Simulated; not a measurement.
# CsBr: the cost of one run

Computed with an electronic-structure code (DFT r2SCAN, scalar-relativistic, plane waves, PAW, unless a step's input says otherwise).

### 1 The structure to begin with

Symmetry: Fm-3m, No. 225, cubic system. The conventional cell has a = 7.013 Å, b = 7.013 Å, c = 7.013 Å, α = 90.00°, β = 90.00°, γ = 90.00°. Cs (site symmetry m-3m) is surrounded by 6 Cl at 3.51 Å. Cl (site symmetry m-3m) is surrounded by 6 Cs at 3.51 Å.

Structure file:

```
Cs Cl
1.0
     0.00000    3.50655    3.50655
     3.50655    0.00000    3.50655
     3.50655    3.50655    0.00000
Cs Cl
1 1
Direct
  0.00000 0.00000 0.00000
  0.50000 0.50000 0.50000
```

It goes back to an entry of the Materials Project, which need not be the stable form.

It is the result of an earlier relaxation at this level (volume 43.12 Å³/atom; gap on the mesh: 5.48 eV).

### 2 Cl → Br: the starting cell

CsBr starts from the relaxed positions of CsCl, with all lengths scaled by 1.036, a guess from tabulated radii.

### 3 Quick check of gap, pressure and forces (CsBr)

The input, input.yaml:

```yaml
crystal:
  lattice:
    - [0.0, 3.6334924384, 3.6334924384]
    - [3.6334924384, 0.0, 3.6334924384]
    - [3.6334924384, 3.6334924384, 0.0]
  atoms:
    - { symbol: Cs, position: [0.0, 0.0, 0.0] }
    - { symbol: Br, position: [0.5, 0.5, 0.5] }
basis:
  ecutwfc: 500
kpoints:
  mp_grid: { grid: [4, 4, 4] }
hamiltonian:
  xc: r2scan
scf:
  occupations: { method: gaussian, width: 0.1 }
output:
  forces: true
  stress: true
  eigenvalues: true
```

On the command line:

```bash
$ dft run input.yaml --threads 1 --pin off --max-ram 1331MiB --backend cpu --events-out ev --progress --plain --runs-dir out
```

Q: Estimate wall time and peak memory on 1 thread of an x86-64 CPU, shared host.

About 1.7 s, with a peak of 0.64 GiB.
